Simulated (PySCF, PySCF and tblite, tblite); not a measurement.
# CH9BrNSi3−: a path driven as pyramidal inversion, and NMR exchange, part 2 of 2

PySCF and tblite. Atoms count from 0. The steps go on from the part before.

### 6 Shieldings, start: PBE0/pcSseg-1 in tetrahydrofuran

What the job is given:

```
{"job": {"kind": "nmr", "xc": "PBE0", "basis": "pcSseg-1", "solvent": "tetrahydrofuran", "pop": false}, "charge": -1, "multiplicity": 1}
C     -1.992275     0.804550    -0.140018
Si    -0.333458     1.309125     0.718399
Br    -0.948837     0.542930     2.866183
N      0.706921    -0.075740     0.157837
Si     1.660452     0.793091    -0.968265
Si     0.525843    -1.769665     0.193439
H     -1.921023     0.998343    -1.212422
H     -2.830873     1.388743     0.242164
H     -2.236337    -0.252773    -0.013225
H      2.461030     1.795500    -0.264801
H      0.861105     1.462179    -2.010725
H      2.571192    -0.123192    -1.685641
H      1.864582    -2.388859     0.233779
H     -0.236439    -2.174265     1.370498
H     -0.156296    -2.301978    -1.012000
```

What it wrote:

```text
coarse grid: 59120 points
cycle   1  E = -3539.9070860536  dE = -1.069e+00  |g| = 8.829e-01  |ddm| = 3.695e+00
cycle   2  E = -3539.8003788946  dE =  1.067e-01  |g| = 9.448e-01  |ddm| = 1.716e+00
cycle   3  E = -3539.9826047752  dE = -1.822e-01  |g| = 3.030e-01  |ddm| = 1.284e+00
cycle   4  E = -3540.0017131516  dE = -1.911e-02  |g| = 6.078e-02  |ddm| = 3.096e-01
cycle   5  E = -3540.0025450695  dE = -8.319e-04  |g| = 2.023e-02  |ddm| = 7.690e-02
cycle   6  E = -3540.0026437299  dE = -9.866e-05  |g| = 1.846e-03  |ddm| = 2.026e-02
cycle   7  E = -3540.0026446937  dE = -9.638e-07  |g| = 1.127e-03  |ddm| = 5.443e-03
final grid: 119400 points
cycle   8  E = -3540.0027292446  dE = -3.717e-08  |g| = 1.257e-03  |ddm| = 3.614e-03
cycle   9  E = -3540.0027291906  dE =  5.402e-08  |g| = 1.407e-03  |ddm| = 3.162e-03
cycle  10  E = -3540.0027295287  dE = -3.381e-07  |g| = 8.953e-05  |ddm| = 1.627e-03
cycle  11  E = -3540.0027295302  dE = -1.591e-09  |g| = 1.801e-05  |ddm| = 8.404e-05
cycle  12  E = -3540.0027295303  dE = -6.912e-11  |g| = 4.589e-06  |ddm| = 2.848e-05
converged SCF energy = -3540.0027295303

GIAO shielding tensors (ppm)
atom      isotropic    diamagn.    paramagn.     s11        s22        s33       span
  0 C      169.777     254.330     -84.553    155.661    166.804    186.867     31.206
  1 Si     274.516     877.274    -602.757    165.217    269.960    388.372    223.154
  2 Br    2595.654    3128.570    -532.916   2243.238   2711.945   2831.779    588.541
  3 N      254.506     328.224     -73.718    210.544    258.034    294.941     84.397
  4 Si     432.160     879.064    -446.904    380.369    417.366    498.744    118.375
  5 Si     427.378     880.478    -453.100    388.021    407.410    486.704     98.683
  6 H       31.396      32.503      -1.107     27.247     29.226     37.715     10.469
  7 H       31.539      31.185       0.354     27.440     30.081     37.097      9.657
  8 H       30.915      33.063      -2.148     27.721     30.323     34.701      6.980
  9 H       26.818      28.799      -1.981     22.878     25.240     32.335      9.456
 10 H       27.339      29.314      -1.976     22.920     25.431     33.665     10.744
 11 H       26.712      29.309      -2.597     23.186     25.014     31.935      8.749
 12 H       27.208      29.774      -2.566     23.559     24.945     33.120      9.561
 13 H       26.692      30.574      -3.882     21.932     28.061     30.082      8.150
 14 H       27.001      30.430      -3.429     23.206     24.690     33.106      9.900
```

Wall time 25 s (1 thread of Arm Neoverse V2, shared host); peak memory 0.96 GiB.

This run: HOMO -4.30 eV, LUMO 0.97 eV.

### 7 Shieldings, saddle of leg 1: PBE0/pcSseg-1 in tetrahydrofuran

What the job is given:

```
{"job": {"kind": "nmr", "xc": "PBE0", "basis": "pcSseg-1", "solvent": "tetrahydrofuran", "pop": false}, "charge": -1, "multiplicity": 1}
C     -1.749600     0.770056     0.238799
Si    -0.233018     0.616017     1.414748
Br    -2.056647     2.042814     3.343998
N      0.788701    -0.252417     0.147527
Si     1.617528     0.708571    -0.993434
Si     0.586302    -1.939542    -0.010226
H     -1.468565     1.327866    -0.657509
H     -2.595889     1.271197     0.699381
H     -2.073214    -0.223245    -0.080748
H      1.681417     2.061933    -0.433798
H      0.954277     0.769806    -2.313422
H      2.971586     0.182165    -1.225293
H      1.887704    -2.600946    -0.191151
H     -0.057401    -2.401473     1.222905
H     -0.253179    -2.332802    -1.161778
```

What it wrote:

```text
coarse grid: 59120 points
cycle   1  E = -3539.8534794262  dE = -1.261e+00  |g| = 8.773e-01  |ddm| = 3.599e+00
cycle   2  E = -3539.7782688472  dE =  7.521e-02  |g| = 8.821e-01  |ddm| = 1.606e+00
cycle   3  E = -3539.9395749365  dE = -1.613e-01  |g| = 3.070e-01  |ddm| = 1.141e+00
cycle   4  E = -3539.9585724318  dE = -1.900e-02  |g| = 6.417e-02  |ddm| = 3.259e-01
cycle   5  E = -3539.9595489171  dE = -9.765e-04  |g| = 1.976e-02  |ddm| = 8.456e-02
cycle   6  E = -3539.9596244536  dE = -7.554e-05  |g| = 2.944e-03  |ddm| = 1.549e-02
cycle   7  E = -3539.9596265263  dE = -2.073e-06  |g| = 1.263e-03  |ddm| = 5.911e-03
final grid: 119400 points
cycle   8  E = -3539.9596739512  dE = -3.008e-09  |g| = 1.380e-03  |ddm| = 2.708e-03
cycle   9  E = -3539.9596738158  dE =  1.354e-07  |g| = 1.604e-03  |ddm| = 2.561e-03
cycle  10  E = -3539.9596742167  dE = -4.010e-07  |g| = 1.994e-04  |ddm| = 1.367e-03
cycle  11  E = -3539.9596742251  dE = -8.387e-09  |g| = 1.659e-05  |ddm| = 1.988e-04
cycle  12  E = -3539.9596742252  dE = -6.185e-11  |g| = 5.001e-06  |ddm| = 2.128e-05
converged SCF energy = -3539.9596742252

GIAO shielding tensors (ppm)
atom      isotropic    diamagn.    paramagn.     s11        s22        s33       span
  0 C      133.704     256.828    -123.123     80.232    142.295    178.584     98.352
  1 Si    -190.775     874.725   -1065.500  -1222.783    319.236    331.222   1554.005
  2 Br    2262.364    3127.722    -865.358   1410.773   2653.687   2722.631   1311.857
  3 N      194.124     334.493    -140.369    151.862    213.972    216.537     64.675
  4 Si     442.767     880.754    -437.987    373.799    466.608    487.894    114.095
  5 Si     442.778     880.759    -437.980    373.800    466.616    487.919    114.120
  6 H       31.159      33.037      -1.878     27.333     32.651     33.492      6.160
  7 H       28.101      31.296      -3.195     23.507     27.787     33.008      9.501
  8 H       31.164      33.037      -1.874     27.338     32.655     33.497      6.159
  9 H       27.232      29.755      -2.523     24.110     25.918     31.668      7.558
 10 H       27.114      30.151      -3.037     23.428     25.544     32.371      8.943
 11 H       27.208      29.405      -2.197     23.589     25.115     32.920      9.330
 12 H       27.212      29.411      -2.199     23.592     25.119     32.925      9.333
 13 H       27.233      29.757      -2.523     24.111     25.920     31.670      7.559
 14 H       27.116      30.154      -3.038     23.430     25.545     32.374      8.944
```

Wall time 25 s (1 thread of Arm Neoverse V2, shared host); peak memory 0.96 GiB.

This run: HOMO -4.61 eV, LUMO -1.45 eV.

### 8 The path in numbers

What the job is given:

```
{"job": {"smiles": "C[Si-](Br)N([SiH3])[SiH3]", "charge": -1, "mult": 1, "motion": "inversion", "what": "anion", "atoms": [1], "drives": [{"terms": [["t", [3, 0, 2, 1], 0.3333333333333333], ["t", [0, 2, 3, 1], 0.3333333333333333], ["t", [2, 3, 0, 1], 0.3333333333333333]], "neg": true, "n": 8}], "study": "path", "level": {"kind": "nmr", "xc": "PBE0", "basis": "pcSseg-1", "solvent": "tetrahydrofuran"}, "fields": [500, 700, 800], "first": 4, "seed": 342, "kind": "path"}, "charge": -1, "multiplicity": 1}
C     -1.992275     0.804550    -0.140018
Si    -0.333458     1.309125     0.718399
Br    -0.948837     0.542930     2.866183
N      0.706921    -0.075740     0.157837
Si     1.660452     0.793091    -0.968265
Si     0.525843    -1.769665     0.193439
H     -1.921023     0.998343    -1.212422
H     -2.830873     1.388743     0.242164
H     -2.236337    -0.252773    -0.013225
H      2.461030     1.795500    -0.264801
H      0.861105     1.462179    -2.010725
H      2.571192    -0.123192    -1.685641
H      1.864582    -2.388859     0.233779
H     -0.236439    -2.174265     1.370498
H     -0.156296    -2.301978    -1.012000
```

What it wrote:

```text
stationary points (kcal/mol above the start)
  n  kind          group   xTB      DFT    lowest mode
  0  minimum      C1       0.00     0.00      39.8
  1  saddle       Cs      16.65    27.40     -70.5
  2  minimum      C1       0.00     0.00      38.9

GFN2-xTB energies: T/K, barrier G, reaction G (kcal/mol), k forward, k back (1/s)
 150.00    15.60     0.00   5.81e-11   5.89e-11
 200.00    15.53     0.00   4.46e-05   4.51e-05
 250.00    15.47     0.00      0.155      0.156
 298.15    15.43     0.00       30.2       30.3
 350.00    15.41     0.00   1.75e+03   1.75e+03
 400.00    15.39     0.00   3.23e+04   3.24e+04
 500.00    15.41     0.00   1.92e+06   1.93e+06

PBE0/pcSseg-1 + D3(BJ), IEF-PCM tetrahydrofuran energies: T/K, barrier G, reaction G (kcal/mol), k forward, k back (1/s)
 150.00    26.35     0.00   1.26e-26   1.27e-26
 200.00    26.28     0.00   7.97e-17   8.02e-17
 250.00    26.23     0.00   6.18e-11   6.21e-11
 298.15    26.19     0.00   3.97e-07   3.98e-07
 350.00    26.16     0.00   0.000338   0.000339
 400.00    26.15     0.00     0.0432     0.0433
 500.00    26.16    -0.00       38.5       38.4
```

Hardware: 1 thread of Arm Neoverse V2, shared host.

Barriers by level (kcal/mol; entropies in cal/(mol K)). Zero-point and thermal terms come from xTB in every row. ΔG‡ leaves symmetry out; the rate counts one path; effective ΔG‡, where given, is the barrier that would give that rate by Eyring's equation alone:

| level | ΔE‡ | with zero-point | ΔH‡ | ΔS‡ | ΔG‡ (298 K) | ΔE of reaction | k at 298 K (1/s) | effective ΔG‡ |
| --- | --- | --- | --- | --- | --- | --- | --- | --- |
| GFN2-xTB | 16.65 | 15.84 | 15.80 | 1.2 | 15.43 | 0.00 | 30 | 15.43 |
| PBE0/pcSseg-1 + D3(BJ), IEF-PCM tetrahydrofuran | 27.40 | 26.59 | 26.55 | 1.2 | 26.19 | 0.00 | 4e-07 | 26.19 |

Sites that the driver pairs across this motion, and where their lines would merge (no couplings; faster rotations or exchange between molecules can average them sooner):

| nucleus | sites: shielding (ppm) | proton frequency (MHz) | spread (Hz) | coalescence (K) | lines at 298 K |
| --- | --- | --- | --- | --- | --- |
| ²⁹Si | Si4: 432.2; Si5: 427.4 | 500 | 475 | 570 | 2 |
| ²⁹Si | Si4: 432.2; Si5: 427.4 | 700 | 666 | 578 | 2 |
| ²⁹Si | Si4: 432.2; Si5: 427.4 | 800 | 761 | 581 | 2 |

### 9 Nudged elastic band

What the job is given:

```
{"job": {"start": "idpp", "steps": 6, "xc": "GFN2-xTB", "basis": "xTB", "kind": "neb"}, "charge": -1, "multiplicity": 1}
C     -1.992275     0.804550    -0.140018
Si    -0.333458     1.309125     0.718399
Br    -0.948837     0.542930     2.866183
N      0.706921    -0.075740     0.157837
Si     1.660452     0.793091    -0.968265
Si     0.525843    -1.769665     0.193439
H     -1.921023     0.998343    -1.212422
H     -2.830873     1.388743     0.242164
H     -2.236337    -0.252773    -0.013225
H      2.461030     1.795500    -0.264801
H      0.861105     1.462179    -2.010725
H      2.571192    -0.123192    -1.685641
H      1.864582    -2.388859     0.233779
H     -0.236439    -2.174265     1.370498
H     -0.156296    -2.301978    -1.012000
```

What it wrote:

```text
image   E - E0 / eV
  0       0.0000
  1       0.1589
  2       0.7856
  3       2.8954
  4       0.7363
  5       0.1518
  6       0.0001
```

This input is unsound on purpose: too few band steps.

The run did not converge, so its numbers are no properties of the molecule.

### 10 What came out

This closing draws on all 2 parts.

| quantity | value |
| --- | --- |
| barrier (PBE0/pcSseg-1 + D3(BJ), IEF-PCM tetrahydrofuran) | ΔE‡ 27.4, ΔG‡(298 K) 26.2 kcal/mol |
| barrier (GFN2-xTB) | ΔE‡ 16.6 kcal/mol |
| rate at 298 K | 4e-07 s⁻¹ |
| end of the path | the start, renumbered or mirrored |
| coalescence of ²⁹Si Si4 | 581 K at 800 MHz |
| stages that failed or stayed incomplete | 1 |

In words: The barrier is 27.4 kcal/mol at the DFT level (xTB: 16.6); with thermal terms and the count of paths the DFT value gives a rate of 4e-07 s⁻¹ at 298 K. An error of 1.4 kcal/mol changes that rate tenfold. The ²⁹Si lines of Si4 and its partners, 761 Hz apart at 800 MHz, merge at 581 K, so by this path alone the exchange at 298 K is slow for them; other paths were not followed.
